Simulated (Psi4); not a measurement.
# UMP3/6-31G(d) (spherical functions) run of CH3Cl2Si (SMILES [CH2][SiH](Cl)Cl)

Aim: the vertical doublet–quartet gap of CH3Cl2Si at UMP3/6-31G* (spherical functions), from 2 runs. 

The calculation is run with Psi4 1.11.

5 further runs of the same task are left out: 2 that didn't finish, 3 set aside as unsound or not needed.

## Step 1: The system as given

CH3Cl2Si: 7 atoms, total charge 0, spin state doublet. SMILES: `[CH2][SiH](Cl)Cl`. The coordinates come from a PBE0-D4/def2-TZVP relaxation. This is one conformer, not always the lowest.

Bond lengths: C1–Si2 1.823 Å, Si2–Cl3 2.049 Å, Si2–Cl4 2.049 Å, C1–H5 1.085 Å, C1–H6 1.085 Å, Si2–H7 1.475 Å. Angles: C1–Si2–Cl3 110.0°, C1–Si2–Cl4 110.0°, Cl3–Si2–Cl4 107.9°, C1–Si2–H7 112.5°, Cl3–Si2–H7 108.1°, Cl4–Si2–H7 108.2°, Si2–C1–H5 122.1°, Si2–C1–H6 122.1°, H5–C1–H6 115.8°.

## Step 2: A single-point energy at UMP3/6-31G(d) (spherical functions)

The input, ch3cl2si.xyz:

```xyz
7
CH3Cl2Si
C     -0.692700     0.892600     0.197500
Si     0.466300    -0.499500    -0.003900
Cl     1.593800    -0.235400    -1.694300
Cl    -0.574000    -2.252500    -0.209200
H     -1.447700     1.127200    -0.545500
H     -0.668800     1.540600     1.067500
H      1.384500    -0.641000     1.142000
```

The input, run_ase.py:

```python
import numpy as np
from ase.calculators.psi4 import Psi4
from ase.io import read

a = read('ch3cl2si.xyz')
calc = Psi4(atoms=a, method='mp3', basis='6-31G*', memory='2200MB', num_threads=1, charge=0, multiplicity=2, label='psi4-calc', reference='uhf')
calc.psi4.set_options({'puream': True, 'e_convergence': 1e-09, 'd_convergence': 1e-08, 'scf_type': 'pk', 'num_frozen_docc': 16, 'maxiter': 100, 'mp_type': 'conv'})
a.calc = calc

print(f'energy: {a.get_potential_energy():.6f} eV')
```

The run is started by

```
$ python run_ase.py
```

psi4-calc.dat:

```text
[...]
  Running in c1 symmetry.
[...]
  Nuclear repulsion =  261.789143782980091
[...]
  Multiplicity = 2
[...]
  Nalpha       = 29
  Nbeta        = 28
[...]
    Number of basis functions: 74
[...]
   @UHF iter   1: -1247.50794054549146   -5.04512e-01   3.28837e-03 DIIS/ADIIS
[...]
   @UHF iter  13: -1247.55962798370206   -5.22959e-12   6.26354e-09 DIIS
[...]
   @S^2 Observed:                7.599526468E-01
[...]
    Orbital Energies [Eh]
    ---------------------
    Alpha Occupied:
       1A   -104.816288     2A   -104.816192     3A    -68.853555
       4A    -11.262331     5A    -10.558513     6A    -10.558417
       7A     -8.026799     8A     -8.026720     9A     -8.024149
      10A     -8.024051    11A     -8.023931    12A     -8.023833
      13A     -6.208287    14A     -4.315383    15A     -4.314255
      16A     -4.312553    17A     -1.127655    18A     -1.095547
      19A     -0.979447    20A     -0.713207    21A     -0.622058
      22A     -0.562196    23A     -0.560593    24A     -0.549729
      25A     -0.482978    26A     -0.481383    27A     -0.461910
      28A     -0.458265    29A     -0.413688
    Alpha Virtual:
[...]
  @UHF Final Energy: -1247.55962798370206
   => Energetics <=
    Nuclear Repulsion Energy =            261.7891437829800907
    One-Electron Energy =               -2245.9445183943739721
    Two-Electron Energy =                 736.5957466276918240
    Total Energy =                      -1247.5596279837020575
  UHF NO Occupations:
  HONO-2 :   27  A 1.9991270
  HONO-1 :   28  A 1.9967419
[...]
 Multipole Moments:
 ------------------------------------------------------------------------------------
     Multipole            Electronic (a.u.)      Nuclear  (a.u.)        Total (a.u.)
 ------------------------------------------------------------------------------------
 L = 1.  Multiply by 2.5417464519 to convert [e a0] to [Debye]
 Dipole X            :          1.6895532           -1.9619314           -0.2723783
 Dipole Y            :         -4.1780335            4.9504236            0.7723901
 Dipole Z            :         -3.2072898            3.8587550            0.6514652
 Magnitude           :                                                    1.0465100
[...]
	SCS-MP2 Total Energy (a.u.)        : -1247.98351707260485
	SOS-MP2 Total Energy (a.u.)        : -1247.97964755222006
[...]
	SOS-PI-MP2 Total Energy (a.u.)     : -1248.01195674979817
[...]
	MP2 Total Energy (a.u.)            : -1247.99125611337445
[...]
	SCS-MP3 Total Energy (a.u.)        : -1247.99454556654928
[...]
	MP3 Total Energy (a.u.)            : -1248.03537008915237
[...]
```

The script printed:

```text
energy: -33960.772228 eV
```

Run time: 16 s. Hardware: 1 thread of Intel Xeon Platinum 8259CL at 2.50GHz (Skylake/Cascade Lake), shared host; peak memory 0.39 GiB.

## Step 3: The quartet

The input, input.dat:

```
memory 2200 mb

molecule m {
  0 4
  C     -0.692700     0.892600     0.197500
  Si     0.466300    -0.499500    -0.003900
  Cl     1.593800    -0.235400    -1.694300
  Cl    -0.574000    -2.252500    -0.209200
  H     -1.447700     1.127200    -0.545500
  H     -0.668800     1.540600     1.067500
  H      1.384500    -0.641000     1.142000
  symmetry c1
}

set {
  basis           6-31G*
  reference       uhf
  puream          true
  e_convergence   1e-09
  d_convergence   1e-08
  scf_type        pk
  num_frozen_docc 16
  maxiter         100
  mp_type         conv
}

energy("mp3")
```

The run is started by

```
$ psi4 input.dat output.dat -n 1
```

output.dat:

```text
[...]
  Running in c1 symmetry.
[...]
  Nuclear repulsion =  261.789143782980091
[...]
  Multiplicity = 4
[...]
  Nalpha       = 30
  Nbeta        = 27
[...]
    Number of basis functions: 74
[...]
   @UHF iter   1: -1247.16115647466700   -1.57728e-01   3.08726e-03 DIIS/ADIIS
[...]
   @UHF iter  51: -1247.21847319431936   -9.29958e-11   7.19524e-09 DIIS
[...]
   @S^2 Observed:                3.788224938E+00
[...]
    Orbital Energies [Eh]
    ---------------------
    Alpha Occupied:
       1A   -104.830220     2A   -104.828807     3A    -68.808387
       4A    -11.277760     5A    -10.572132     6A    -10.570811
       7A     -8.044526     8A     -8.043130     9A     -8.038603
      10A     -8.037274    11A     -8.035207    12A     -8.033865
      13A     -6.176265    14A     -4.282033    15A     -4.278464
      16A     -4.276376    17A     -1.150088    18A     -1.122309
      19A     -0.991357    20A     -0.765024    21A     -0.640065
      22A     -0.596494    23A     -0.578693    24A     -0.576895
      25A     -0.510835    26A     -0.509075    27A     -0.489183
      28A     -0.482839    29A     -0.423910    30A     -0.119340
    Alpha Virtual:
[...]
  @UHF Final Energy: -1247.21847319431936
   => Energetics <=
    Nuclear Repulsion Energy =            261.7891437829800907
    One-Electron Energy =               -2245.7679348657411538
    Two-Electron Energy =                 736.7603178884415911
    Total Energy =                      -1247.2184731943193583
  UHF NO Occupations:
  HONO-2 :   28  A 1.0000000
  HONO-1 :   29  A 1.0000000
[...]
 Multipole Moments:
 ------------------------------------------------------------------------------------
     Multipole            Electronic (a.u.)      Nuclear  (a.u.)        Total (a.u.)
 ------------------------------------------------------------------------------------
 L = 1.  Multiply by 2.5417464519 to convert [e a0] to [Debye]
 Dipole X            :          1.6252029           -1.9619314           -0.3367286
 Dipole Y            :         -4.0285698            4.9504236            0.9218539
 Dipole Z            :         -3.1238922            3.8587550            0.7348628
 Magnitude           :                                                    1.2260604
[...]
	SCS-MP2 Total Energy (a.u.)        : -1247.66260571741554
	SOS-MP2 Total Energy (a.u.)        : -1247.65583493751956
[...]
	SOS-PI-MP2 Total Energy (a.u.)     : -1247.68947814853482
[...]
	MP2 Total Energy (a.u.)            : -1247.67614727720775
[...]
	SCS-MP3 Total Energy (a.u.)        : -1247.67326172590765
[...]
	MP3 Total Energy (a.u.)            : -1247.71877131117571
[...]
```

Run time: 17 s. Hardware: 1 thread of Intel Xeon Platinum 8259CL at 2.50GHz (Skylake/Cascade Lake), shared host; peak memory 0.38 GiB.

## Step 4: Results

At UMP3/6-31G* (spherical functions), 16 core orbitals frozen:

| quantity | value |
| --- | --- |
| doublet: total energy | -1248.03537 Eh |
| doublet: HOMO energy (Hartree–Fock orbitals) (highest over α and β) | -11.26 eV |
| doublet: LUMO energy (Hartree–Fock orbitals) (lowest over α and β) | 1.56 eV |
| doublet: correlation energy (16 core orbitals frozen) | -475.7 mEh |
| doublet: ⟨S²⟩ of the reference determinant | 0.760 |
| quartet: total energy | -1247.71877 Eh |
| quartet: HOMO energy (Hartree–Fock orbitals) (highest over α and β) | -3.25 eV |
| quartet: correlation energy (16 core orbitals frozen) | -500.3 mEh |
| quartet: ⟨S²⟩ of the reference determinant | 3.788 |
| vertical energy of the quartet above the doublet | 8.615 eV |

**Reading.** At this shape the quartet lies 8.62 eV (831 kJ/mol) above the doublet.
